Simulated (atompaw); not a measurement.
# Th: generating and testing a PAW (atompaw) potential

Task: generate the file, and judge it by its logarithmic derivatives, its ghosts and its cutoff.

The numbers are computed with atompaw 4.2.0.5 (PBE, scalar-relativistic, spin-unpolarised reference atom).

## 1. Settings

Typed settings, in words:

- element: thorium (Th, Z = 90)
- type: PAW
- frozen core: [Xe] 4f14 5d10
- valence charge: 12
- reference configuration: 5f0 6s2 6p6 6d3 7s1 7p0
- partial waves: 6s (bound); 7s (bound); 6p (bound); 7p (bound, empty); 6d (bound); 6d channel at 4.7 Ry; 5f (bound, empty); 5f channel at 0.2 Ry
- local potential: ultrasoft scheme with l = 4 at 0.5 Ry, radius 2.00 bohr
- core correction: smooth core density matched at 2.65 bohr
- augmentation charge: sinc compensation charge, radius 2.90 bohr; PAW radius 3.00 bohr; waves and projectors: bloechl

The outer shells as boxes (Hund's rule for the drawing; the calculation is spin-unpolarised):

```
[Xe] core
4f [↑↓][↑↓][↑↓][↑↓][↑↓][↑↓][↑↓]
5d [↑↓][↑↓][↑↓][↑↓][↑↓]
5f [  ][  ][  ][  ][  ][  ][  ]
6s [↑↓]
6p [↑↓][↑↓][↑↓]
6d [↑ ][↑ ][↑ ][  ][  ]
7s [↑ ]
7p [  ][  ][  ]
```

## 2. The generation run

File Th.input:

```
Th 90
GGA-PBE scalarrelativistic loggrid 2001 logderivrange -5 5 251
7 7 6 5 0 0
7 0 1
7 1 0
6 2 3
5 3 0
0 0 0
c
c
c
c
c
v
v
c
c
c
c
v
v
c
c
c
v
c
v
3
3.00 2.90 2.00 2.65
n
n
y
4.7
n
y
0.2
n
bloechl sinc
4 0.5 ultrasoft
PWSCFOUT
UPFDX 0.0125d0 UPFXMIN -7.d0 UPFZMESH 90.d0
END
```

The run is started by

```console
$ atompaw < Th.input > Th.log
```

Output in the file Th (summary file):

```text
 Completed calculations for Th (AE)

 Exchange-correlation type: GGA, Perdew-Burke-Ernzerhof

 Radial integration grid is logarithmic 
 r0 =   7.6967525E-05 h =   6.9270773E-03   n =      2001 rmax =   8.0000000E+01

 Scalar relativistic calculation

 AEatom converged in  35 iterations
   nz     =  90.00
   delta  =       1.352372559537E-14

 All Electron Orbital energies:         
  n  l      occupancy      energy
  1  0      2.0000000E+00 -8.0894706E+03
  2  0      2.0000000E+00 -1.4999762E+03
  3  0      2.0000000E+00 -3.7588327E+02
  4  0      2.0000000E+00 -9.4452414E+01
  5  0      2.0000000E+00 -2.0742125E+01
  6  0      2.0000000E+00 -3.2963700E+00
  7  0      1.0000000E+00 -2.9591369E-01
  2  1      6.0000000E+00 -1.2545445E+03
  3  1      6.0000000E+00 -3.0739416E+02
  4  1      6.0000000E+00 -7.2071528E+01
  5  1      6.0000000E+00 -1.3928771E+01
  6  1      6.0000000E+00 -1.6467099E+00
  7  1      0.0000000E+00 -7.9348267E-02
  3  2      1.0000000E+01 -2.4614730E+02
  4  2      1.0000000E+01 -4.8919376E+01
  5  2      1.0000000E+01 -6.6025560E+00
  6  2      3.0000000E+00 -1.8503349E-01
  4  3      1.4000000E+01 -2.4132734E+01
  5  3      0.0000000E+00 -2.0820658E-01

 Total energy
   Total                    :   -52895.12655069518951

 ---
 Completed calculations for Th (SC)

 Exchange-correlation type: GGA, Perdew-Burke-Ernzerhof

 Radial integration grid is logarithmic 
 r0 =   7.6967525E-05 h =   6.9270773E-03   n =      2001 rmax =   8.0000000E+01

 Scalar relativistic calculation

 SCatom converged in   5 iterations
   nz     =  90.00
   delta  =       6.870027834913E-15

 Valence Electron Orbital energies:         
  n  l      occupancy      energy
   6  0      2.0000000E+00 -3.2963700E+00
   7  0      1.0000000E+00 -2.9591369E-01
   6  1      6.0000000E+00 -1.6467099E+00
   7  1      0.0000000E+00 -7.9348267E-02
   6  2      3.0000000E+00 -1.8503349E-01
   5  3      0.0000000E+00 -2.0820658E-01

 Total energy
   Total                    :   -52895.12655066761363
   Valence                  :     -965.54195451171711

 PAW parameters: 
       lmax =            3
         rc =    3.0207180299907508     
        irc =         1528
   rc_shape =    2.9178827772763016     
    rc_vloc =    2.0072871580302856     
    rc_core =    2.6665987573239174     
   Vloc: Non norm-conserving form with l= 4;e=   5.0000E-01
   Projector type: Bloechl + Gram-Schmidt ortho.
   Sinc^2 compensation charge shape zeroed at   2.9179E+00

 Number of basis functions     8
 No.   n  nodes  l      Energy         Cp coeff         Occ
  1    6    5    0   -0.3296370E+01 -0.9975423E+01  0.2000000E+01
  2    7    6    0   -0.2959137E+00 -0.1282503E+02  0.1000000E+01
  3    6    4    1   -0.1646710E+01 -0.7712039E+01  0.6000000E+01
  4    7    5    1   -0.7934827E-01 -0.9520507E+01  0.0000000E+00
  5    6    3    2   -0.1850335E+00 -0.6072831E+01  0.3000000E+01
  6  999    4    2    0.4700000E+01 -0.1083854E+02  0.0000000E+00
  7    5    1    3   -0.2082066E+00  0.3118627E+01  0.0000000E+00
  8  999    2    3    0.2000000E+00  0.4079722E+01  0.0000000E+00

 Eigenvalues of overlap operator (in the basis of projectors):
    1        1.99807607E-02
    2        1.45171395E-01
    3        2.23273868E-01
    4        2.24012644E-01
    5        1.70392078E+00
    6        2.86744116E+00
    7        3.32319317E+00
    8        6.02835841E+00

 Orbital leakage outside PAW augmentation regions
   orb  is_core?  %out_of_sphere
   1 0    T           0.00
   2 0    T           0.00
   3 0    T           0.00
   4 0    T           0.00
   5 0    T           0.00
   6 0    F           0.77
   7 0    F          80.04
   2 1    T           0.00
   3 1    T           0.00
   4 1    T          -0.00
   5 1    T           0.00
   6 1    F           5.24
   7 1    F          95.84
   3 2    T          -0.00
   4 2    T          -0.00
   5 2    T           0.00
   6 2    F          49.30
   4 3    T           0.00
   5 3    F           6.49

 Summary of PAW energies
   Total valence energy     :   -965.54195305782662
   Smooth energy            :   -273.08556832474176
   One center               :   -692.45638473308486
   Smooth kinetic           :     80.16675665000601
   Vloc energy              :   -324.43100344412420
   Smooth exch-corr         :    -54.14784535796802
   One-center xc            :   -852.82937103998506

  Detected negative values for pseudo core + nhat
    which may cause trouble 
  Please try reducing rc_core and or adjusting compensation charge shape
```

Wall time 26 s (1 thread of Intel Xeon Platinum 8259CL at 2.50GHz, shared host).

All-electron and pseudo partial waves u(r) = r·R(r), from the program's wave files:

| r (bohr) | 7p AE | 7p PS | 7s AE | 7s PS |
| --- | --- | --- | --- | --- |
| 0.115 | -0.0549 | 0.0087 | 0.0888 | -0.0875 |
| 0.231 | 0.0619 | 0.0338 | -0.1125 | -0.1688 |
| 0.346 | 0.0477 | 0.0712 | -0.0380 | -0.2365 |
| 0.462 | -0.0517 | 0.1163 | 0.1318 | -0.2874 |
| 0.577 | -0.1104 | 0.1626 | 0.1774 | -0.3185 |
| 0.692 | -0.1052 | 0.2051 | 0.1053 | -0.3301 |
| 0.808 | -0.0558 | 0.2400 | -0.0189 | -0.3236 |
| 0.923 | 0.0106 | 0.2641 | -0.1382 | -0.3018 |
| 1.038 | 0.0755 | 0.2767 | -0.2250 | -0.2679 |
| 1.154 | 0.1287 | 0.2782 | -0.2706 | -0.2247 |
| 1.269 | 0.1651 | 0.2697 | -0.2766 | -0.1758 |
| 1.385 | 0.1850 | 0.2528 | -0.2506 | -0.1228 |
| 1.500 | 0.1896 | 0.2296 | -0.2013 | -0.0683 |
| 1.615 | 0.1814 | 0.2017 | -0.1365 | -0.0130 |
| 1.731 | 0.1628 | 0.1701 | -0.0622 | 0.0430 |
| 1.846 | 0.1367 | 0.1367 | 0.0148 | 0.0982 |
| 1.962 | 0.1048 | 0.1014 | 0.0919 | 0.1534 |
| 2.077 | 0.0696 | 0.0654 | 0.1649 | 0.2072 |
| 2.192 | 0.0324 | 0.0287 | 0.2328 | 0.2596 |
| 2.308 | -0.0059 | -0.0085 | 0.2948 | 0.3102 |
| 2.423 | -0.0438 | -0.0454 | 0.3494 | 0.3573 |
| 2.538 | -0.0810 | -0.0817 | 0.3971 | 0.4005 |
| 2.654 | -0.1171 | -0.1174 | 0.4382 | 0.4393 |
| 2.769 | -0.1513 | -0.1513 | 0.4723 | 0.4726 |
| 2.885 | -0.1839 | -0.1839 | 0.5006 | 0.5006 |
| 3.000 | -0.2141 | -0.2141 | 0.5230 | 0.5230 |

## 3. Scattering by logarithmic derivatives

Taken from the files of the generation run. The phase is arctan(r·u′/u) with u = r·R, unwrapped, with energies in Ry. A pole is an energy at which the radial function vanishes at the test radius. The pseudo phase is shifted by a multiple of π to meet the all-electron one at the reference energy. Levels narrower than the energy grid can be missing from the poles. The last column is the largest difference on the grid between −1 and +1 Ry.

| channel | radius (bohr) | reference (Ry) | poles AE | poles PS | window around the reference with phases within 0.05 rad (Ry) | largest difference near zero (rad) |
| --- | --- | --- | --- | --- | --- | --- |
| s | 3.02 | -0.30 | -3.22, 2.71 | -3.22, -0.18, 3.12 | below -0.2 | 3.085 |
| p | 3.02 | -0.08 | -1.36, 4.48 | -1.36, 2.56 | below 1.0 | 0.035 |
| d | 3.02 | -0.19 | 0.93 | 0.92 | the whole range | 0.002 |
| f | 3.02 | -0.21 | -0.05, 4.03 | -0.05, 4.31 | below 1.8 | 0.001 |

Phases (rad) along the scan:

| E (Ry) | s AE | s PS | p AE | p PS |
| --- | --- | --- | --- | --- |
| -5.00 | 1.396 | 1.394 | 1.405 | 1.404 |
| -4.52 | 1.379 | 1.377 | 1.393 | 1.392 |
| -4.04 | 1.349 | 1.346 | 1.377 | 1.376 |
| -3.56 | 1.223 | 1.218 | 1.356 | 1.355 |
| -3.08 | -1.672 | -1.674 | 1.322 | 1.322 |
| -2.60 | -1.761 | -1.765 | 1.258 | 1.257 |
| -2.12 | -1.808 | -1.813 | 1.028 | 1.026 |
| -1.64 | -1.862 | -1.868 | -1.274 | -1.274 |
| -1.16 | -1.943 | -1.951 | -1.647 | -1.648 |
| -0.68 | -2.099 | -2.107 | -1.748 | -1.748 |
| -0.20 | -2.515 | -2.676 | -1.829 | -1.829 |
| 0.28 | -3.610 | -6.636 | -1.940 | -1.940 |
| 0.76 | -4.278 | -7.347 | -2.160 | -2.169 |
| 1.24 | -4.500 | -7.595 | -2.804 | -2.923 |
| 1.72 | -4.604 | -7.708 | -3.915 | -4.120 |
| 2.20 | -4.666 | -7.775 | -4.351 | -4.527 |
| 2.68 | -4.710 | -7.821 | -4.514 | -4.786 |
| 3.16 | -4.747 | -7.857 | -4.597 | -6.431 |
| 3.64 | -4.782 | -7.888 | -4.650 | -7.574 |
| 4.12 | -4.818 | -7.920 | -4.689 | -7.709 |
| 4.60 | -4.863 | -7.956 | -4.720 | -7.769 |

## 4. Cutoff and ghost test in a Bessel basis

A separate test, outside the generator: the pseudo-atom's Hamiltonian at the reference potential is diagonalised in spherical Bessel functions j_l(qr) that vanish at 20 bohr, with q² up to the cutoff.

All-electron valence levels (Ry): 6s -3.2964, 7s -0.2959, 6p -1.6467, 7p -0.0793, 6d -0.1850, 5f -0.2082. The lowest levels of each channel (Ry) by cutoff; the last column sums, over occupied levels, occupation times the distance from the level at 400 Ry. A positive value at high cutoff is not a bound level.

| cutoff (Ry) | s #1 | s #2 | p #1 | p #2 | d #1 | f #1 | Σ f·Δε (mRy) |
| --- | --- | --- | --- | --- | --- | --- | --- |
| 8 | -2.6631 | -0.2941 | -1.1076 | -0.0607 | -0.1007 | 0.0909 | 4755.8 |
| 10 | -2.9442 | -0.2948 | -1.3123 | -0.0691 | -0.1251 | 0.0901 | 2891.7 |
| 15 | -3.1932 | -0.2954 | -1.5664 | -0.0767 | -0.1633 | -0.0096 | 753.6 |
| 18 | -3.2592 | -0.2958 | -1.6056 | -0.0779 | -0.1773 | -0.0786 | 344.5 |
| 21 | -3.2786 | -0.2959 | -1.6269 | -0.0786 | -0.1816 | -0.1298 | 164.7 |
| 30 | -3.2939 | -0.2959 | -1.6449 | -0.0792 | -0.1847 | -0.1970 | 16.7 |
| 35 | -3.2957 | -0.2959 | -1.6462 | -0.0792 | -0.1849 | -0.2048 | 5.0 |
| 40 | -3.2962 | -0.2959 | -1.6465 | -0.0793 | -0.1850 | -0.2068 | 1.9 |
| 45 | -3.2963 | -0.2959 | -1.6466 | -0.0793 | -0.1850 | -0.2078 | 0.5 |
| 50 | -3.2964 | -0.2959 | -1.6467 | -0.0793 | -0.1850 | -0.2080 | 0.1 |
| 55 | -3.2964 | -0.2959 | -1.6467 | -0.0793 | -0.1850 | -0.2081 | 0.1 |
| 400 | -3.2964 | -0.2959 | -1.6467 | -0.0793 | -0.1850 | -0.2082 | 0.0 |

The sum stays within 10 mRy from 35 Ry and within 1 mRy from 45 Ry. The sum leaves out empty levels, which can need more. Ghost test: no level below the all-electron spectrum of its channel (s, p, d, f tested).

## 5. What came out

```
                                                quantity                                                                     value
               cutoffs for 10 and 1 mRy, occupied levels                                                           35 Ry and 45 Ry
                                            bound ghosts  none below the valence levels; a pole at negative energy in s is suspect
largest phase difference near zero energy, channels read                                                                 3.085 rad
         lowest eigenvalue of the overlap (Bessel basis)                                                                 0.138 (s)
        share of valence orbitals outside the PAW sphere                         6s 1 %, 7s 80 %, 6p 5 %, 7p 96 %, 6d 49 %, 5f 6 %
                                                UPF file                                                               not written
```

What this shows: It counts as soft on the atom at that tolerance, with 35 Ry needed at the looser tolerance. The ghost test, which looks below the valence levels, finds nothing, but the pseudo curve has an extra pole at negative energy (s at -0.18 Ry): a spurious bound state among the atom's levels is likely, and the file can't be cleared. Of the channels read, s scatters worst near zero energy, by up to 3.08 rad. A step near π is an extra or missing state, not a misfit of shape. The pseudo curves have a pole with no partner nearby in the atom's: s at -0.18 Ry. The pseudo core plus compensation charge is negative at some radii, so no UPF file was written. All of this concerns the isolated atom, not yet a solid.
